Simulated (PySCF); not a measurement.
# H₁₂RhO₆ (+3): NMR shieldings, part 2 of 2

PySCF 2.14.0. Atoms count from 0. Earlier steps stand in the parts before.

## 4. NMR shieldings: PBE0/pcJ-1 Rh:dyall-v2z, non-relativistic

The job: settings as JSON, then the geometry in Å.

```
{"job": {"xc": "PBE0", "basis": {"default": "pcJ-1", "Rh": "dyall-v2z"}, "rel": "nr", "kind": "hnmr"}, "charge": 3, "multiplicity": 1}
Rh    -0.002454     0.001425     0.002731
O     -0.087384     0.333565     2.004886
H     -0.081696     1.234804     2.382889
H      0.134503    -0.312038     2.702986
O     -0.034205    -0.344348    -1.999040
H      0.121786    -1.228788    -2.383803
H     -0.016723     0.328645    -2.705953
O      2.035259     0.049206     0.013552
H      2.571474     0.405981     0.748021
H      2.578826     0.052693    -0.798078
O     -2.031378    -0.040543    -0.014583
H     -2.571523    -0.078917     0.799298
H     -2.548257    -0.397795    -0.763207
O     -0.178340     2.016671    -0.206427
H     -1.044023     2.427119    -0.402469
H      0.531717     2.620133    -0.499177
O      0.164178    -2.015667     0.211221
H     -0.560408    -2.611547     0.483895
H      1.018637    -2.440609     0.423247
```

Level: PBE0/pcJ-1 Rh:dyall-v2z GIAO NMR shielding, non-relativistic, Gaussian nuclei, gas phase.

The program printed:

```text
non-relativistic SCF
coarse grid: 68920 points
cycle   1  E = -5140.6042846883  dE = -8.721e+01  |g| = 6.982e+00  |ddm| = 5.886e+00
cycle   2  E = -5128.7078681881  dE =  1.190e+01  |g| = 1.191e+01  |ddm| = 9.890e+00
cycle   3  E = -5144.6309706165  dE = -1.592e+01  |g| = 9.764e-01  |ddm| = 7.983e+00
cycle   4  E = -5144.5513046968  dE =  7.967e-02  |g| = 1.223e+00  |ddm| = 1.092e+00
cycle   5  E = -5144.8002376714  dE = -2.489e-01  |g| = 6.899e-02  |ddm| = 5.829e-01
cycle   6  E = -5144.8005903651  dE = -3.527e-04  |g| = 6.175e-02  |ddm| = 7.809e-02
cycle   7  E = -5144.8011543932  dE = -5.640e-04  |g| = 1.151e-02  |ddm| = 2.978e-02
cycle   8  E = -5144.8011724860  dE = -1.809e-05  |g| = 7.990e-03  |ddm| = 9.659e-03
cycle   9  E = -5144.8011836465  dE = -1.116e-05  |g| = 2.035e-03  |ddm| = 4.569e-03
cycle  10  E = -5144.8011846152  dE = -9.687e-07  |g| = 9.513e-04  |ddm| = 1.646e-03
final grid: 145936 points
cycle  11  E = -5144.8012825756  dE = -1.933e-07  |g| = 1.301e-03  |ddm| = 2.238e-03
cycle  12  E = -5144.8012823133  dE =  2.623e-07  |g| = 1.893e-03  |ddm| = 1.534e-03
cycle  13  E = -5144.8012828884  dE = -5.752e-07  |g| = 1.526e-04  |ddm| = 8.799e-04
cycle  14  E = -5144.8012828964  dE = -8.004e-09  |g| = 8.125e-05  |ddm| = 1.603e-04
converged SCF energy = -5144.8012828964
check of the scalar solution
cycle   1  E = -5144.8012828964  dE = -5.145e+03  |FDS-SDF| = 8.125e-05
cycle   2  E = -5144.8012828984  dE = -1.934e-09  |FDS-SDF| = 9.577e-05
cycle   3  E = -5144.8012829003  dE = -1.950e-09  |FDS-SDF| = 2.405e-05
converged, E = -5144.8012829003

Field gradients (au) and densities at the nuclei (bohr^-3)
atom        Vxx        Vyy        Vzz        centre      nuclear mean
  0 Rh    -0.0198    -0.0703     0.0901      63323.097      63145.922
  1 O      0.7759     1.2086    -1.9845        307.816        307.803
  2 H     -0.1560    -0.2258     0.3818          0.415          0.415
  3 H     -0.1567    -0.2285     0.3852          0.416          0.416
  4 O      0.7907     1.2226    -2.0133        307.795        307.782
  5 H     -0.1560    -0.2269     0.3829          0.415          0.415
  6 H     -0.1565    -0.2296     0.3861          0.416          0.416
  7 O      0.7486     1.2023    -1.9509        307.835        307.822
  8 H     -0.1565    -0.2272     0.3837          0.416          0.416
  9 H     -0.1567    -0.2270     0.3837          0.417          0.417
 10 O      0.7490     1.1812    -1.9302        307.853        307.840
 11 H     -0.1568    -0.2242     0.3810          0.415          0.415
 12 H     -0.1570    -0.2247     0.3817          0.415          0.415
 13 O      0.7443     1.1865    -1.9309        307.851        307.839
 14 H     -0.1559    -0.2237     0.3797          0.415          0.415
 15 H     -0.1574    -0.2266     0.3840          0.417          0.417
 16 O      0.7450     1.1889    -1.9338        307.850        307.837
 17 H     -0.1567    -0.2266     0.3833          0.416          0.416
 18 H     -0.1566    -0.2244     0.3810          0.416          0.416

Core orbital energies (eV)
atom   shell        mean    spread
  0 Rh 1s       -22469.442   0.000
  0 Rh 2s        -3230.528   0.000
  0 Rh 3s         -597.634   0.000
  0 Rh 4s          -98.591   0.000
  0 Rh 2p        -2994.093   0.012
  0 Rh 3p         -503.560   0.026
  0 Rh 4p          -69.335   0.078
  0 Rh 3d         -330.606   0.016

Shielding tensors (ppm)
atom      isotropic    diamagn.    paramagn.     s11        s22        s33       span
  0 Rh   -12888.23     4397.85   -17286.07  -13104.12  -12799.41  -12761.15     342.98
  1 O       451.07      386.23       64.84     301.55     361.72     689.95     388.40
  2 H        28.48       25.95        2.53      17.82      20.79      46.82      29.01
  3 H        28.20       26.09        2.11      17.82      20.46      46.31      28.48
  4 O       451.85      386.57       65.27     302.98     359.95     692.61     389.63
  5 H        28.51       26.01        2.50      17.95      20.72      46.86      28.91
  6 H        28.22       26.13        2.09      17.88      20.42      46.36      28.49
  7 O       448.59      385.99       62.60     301.12     371.90     672.74     371.62
  8 H        28.23       26.11        2.12      17.83      20.71      46.16      28.32
  9 H        28.28       26.13        2.15      17.79      20.82      46.23      28.44
 10 O       443.90      385.74       58.16     299.22     357.35     675.12     375.90
 11 H        28.16       25.85        2.31      17.55      20.80      46.11      28.56
 12 H        28.20       25.88        2.32      17.62      20.76      46.21      28.59
 13 O       444.64      385.76       58.88     298.86     362.46     672.60     373.74
 14 H        28.28       25.87        2.41      17.54      20.88      46.42      28.88
 15 H        27.98       26.09        1.89      17.57      20.55      45.81      28.24
 16 O       444.95      385.78       59.17     299.20     363.63     672.01     372.80
 17 H        28.00       26.02        1.98      17.58      20.53      45.88      28.30
 18 H        28.28       25.98        2.30      17.59      20.91      46.35      28.76
```

Wall time 4.1 min (1 thread of Arm Neoverse V1, shared host); peak memory 2.1 GiB.

## 5. NMR shieldings: GIAO PBE0/pcJ-1 Rh:def2-TZVP, core potentials from Rb on, else non-relativistic

Settings changed since step 4:

```diff
@@ -1,2 +1,2 @@
-{"job": {"xc": "PBE0", "basis": {"default": "pcJ-1", "Rh": "dyall-v2z"}, "rel": "nr", "kind": "hnmr"}, "charge": 3, "multiplicity": 1}
+{"job": {"xc": "PBE0", "basis": {"default": "pcJ-1", "Rh": "def2-TZVP"}, "rel": "ecp", "pop": false, "kind": "hnmr"}, "charge": 3, "multiplicity": 1}
 Rh    -0.002454     0.001425     0.002731
```

With the program's defaults for keys left out, this is: GIAO PBE0/pcJ-1 Rh:def2-TZVP NMR shielding, scalar-relativistic core potentials on the heavy atoms, no spin-orbit coupling, gas phase.

The program printed:

```text
coarse grid: 68920 points
cycle   1  E = -566.4918377332  dE = -6.251e+00  |g| = 2.360e+00  |ddm| = 4.915e+00
cycle   2  E = -554.7544213201  dE =  1.174e+01  |g| = 5.187e+00  |ddm| = 7.459e+00
cycle   3  E = -566.4178195878  dE = -1.166e+01  |g| = 2.398e+00  |ddm| = 7.438e+00
cycle   4  E = -566.9143642955  dE = -4.965e-01  |g| = 1.765e+00  |ddm| = 4.120e-01
cycle   5  E = -567.4243586740  dE = -5.100e-01  |g| = 8.435e-01  |ddm| = 7.780e-01
cycle   6  E = -567.5131340019  dE = -8.878e-02  |g| = 4.832e-01  |ddm| = 3.760e-01
cycle   7  E = -567.5525908765  dE = -3.946e-02  |g| = 1.320e-01  |ddm| = 2.317e-01
cycle   8  E = -567.5558433090  dE = -3.252e-03  |g| = 4.440e-02  |ddm| = 8.364e-02
cycle   9  E = -567.5561463077  dE = -3.030e-04  |g| = 1.614e-02  |ddm| = 2.500e-02
cycle  10  E = -567.5561901023  dE = -4.379e-05  |g| = 2.405e-03  |ddm| = 9.668e-03
cycle  11  E = -567.5561914984  dE = -1.396e-06  |g| = 5.145e-04  |ddm| = 2.225e-03
final grid: 145936 points
cycle  12  E = -567.5562492615  dE = -1.296e-07  |g| = 5.962e-04  |ddm| = 1.917e-03
cycle  13  E = -567.5562491666  dE =  9.487e-08  |g| = 9.750e-04  |ddm| = 8.300e-04
cycle  14  E = -567.5562493233  dE = -1.567e-07  |g| = 1.361e-04  |ddm| = 5.368e-04
cycle  15  E = -567.5562493268  dE = -3.510e-09  |g| = 3.506e-05  |ddm| = 1.007e-04
cycle  16  E = -567.5562493274  dE = -5.780e-10  |g| = 1.902e-05  |ddm| = 5.158e-05
converged SCF energy = -567.5562493274

GIAO shielding tensors (ppm)
atom      isotropic    diamagn.    paramagn.     s11        s22        s33       span
  0 Rh         nan         nan         nan        nan        nan        nan        nan
  1 O      455.362     394.982      60.380    299.873    365.509    700.704    400.831
  2 H       28.574      26.448       2.126     17.419     21.087     47.215     29.797
  3 H       28.275      26.491       1.784     17.457     20.752     46.617     29.161
  4 O      456.010     395.206      60.804    301.257    363.631    703.143    401.886
  5 H       28.596      26.510       2.086     17.549     21.002     47.237     29.688
  6 H       28.294      26.517       1.778     17.511     20.700     46.673     29.162
  7 O      452.839     394.661      58.177    299.457    375.726    683.333    383.875
  8 H       28.321      26.534       1.787     17.464     21.033     46.466     29.002
  9 H       28.376      26.552       1.824     17.413     21.161     46.555     29.142
 10 O      448.566     394.857      53.709    297.695    361.297    686.707    389.012
 11 H       28.240      26.346       1.894     17.177     21.048     46.494     29.317
 12 H       28.272      26.389       1.883     17.230     20.996     46.590     29.360
 13 O      449.164     394.723      54.442    297.285    366.442    683.766    386.481
 14 H       28.366      26.423       1.943     17.109     21.152     46.837     29.728
 15 H       28.062      26.503       1.560     17.221     20.848     46.118     28.898
 16 O      449.380     394.706      54.674    297.585    367.562    682.993    385.408
 17 H       28.068      26.459       1.609     17.186     20.807     46.211     29.025
 18 H       28.383      26.502       1.881     17.206     21.223     46.720     29.514
```

It took 69 s on 1 thread of Arm Neoverse V1, shared host; peak memory 1.9 GiB.

An atom whose core is replaced by a potential has no meaningful shielding, so its row holds no numbers.

## 6. Shieldings side by side

```
                                                                                    run       Rh0    O10    O13    O16     O1     O7     O4     time
             step 3, PBE0/pcJ-1 Rh:dyall-v2z, spin-free with spin-dependent field terms  -12263.1  448.3  448.9  449.2  455.0  452.6  455.6   11 min
                                      step 4, PBE0/pcJ-1 Rh:dyall-v2z, non-relativistic  -12888.2  443.9  444.6  444.9  451.1  448.6  451.8  4.1 min
step 5, GIAO PBE0/pcJ-1 Rh:def2-TZVP, core potentials from Rb on, else non-relativistic         –  448.6  449.2  449.4  455.4  452.8  456.0     69 s
```

## 7. What came out

The summary covers parts 1 to 2.

| quantity | value |
| --- | --- |
| rotational constants (main isotopes) | 1.63, 1.56, 1.51 GHz |
| shieldings (step 3, PBE0/pcJ-1 Rh:dyall-v2z, spin-free with spin-dependent field terms) | Rh0 -12263.1, O1 455.0, O4 455.6, O7 452.6, O10 448.3, O13 448.9, O16 449.2 ppm |
| shieldings (step 4, PBE0/pcJ-1 Rh:dyall-v2z, non-relativistic) | Rh0 -12888.2, O1 451.1, O4 451.8, O7 448.6, O10 443.9, O13 444.6, O16 444.9 ppm |
| shieldings (step 5, GIAO PBE0/pcJ-1 Rh:def2-TZVP, core potentials from Rb on, else non-relativistic) | O1 455.4, O4 456.0, O7 452.8, O10 448.6, O13 449.2, O16 449.4 ppm |

In words: The optimisation took 17 steps and gained 0.135 eV; among the close pairs (by a distance rule), Rh0–O4 changed most, from 2.050 to 2.032 Å. By nearest atom (PBE0/dyall-v2z+pcJ-1), the HOMO sits on Rh0 55 %; O1, O4 about 15 % each and the LUMO on Rh0 69 %. The steps not marked spin–orbit leave spin-orbit coupling out. Rh0 moves most between the runs, by 625 ppm; the labels say what changes from run to run. No run holds spin-orbit coupling, which is large for shieldings at and beside heavy atoms.
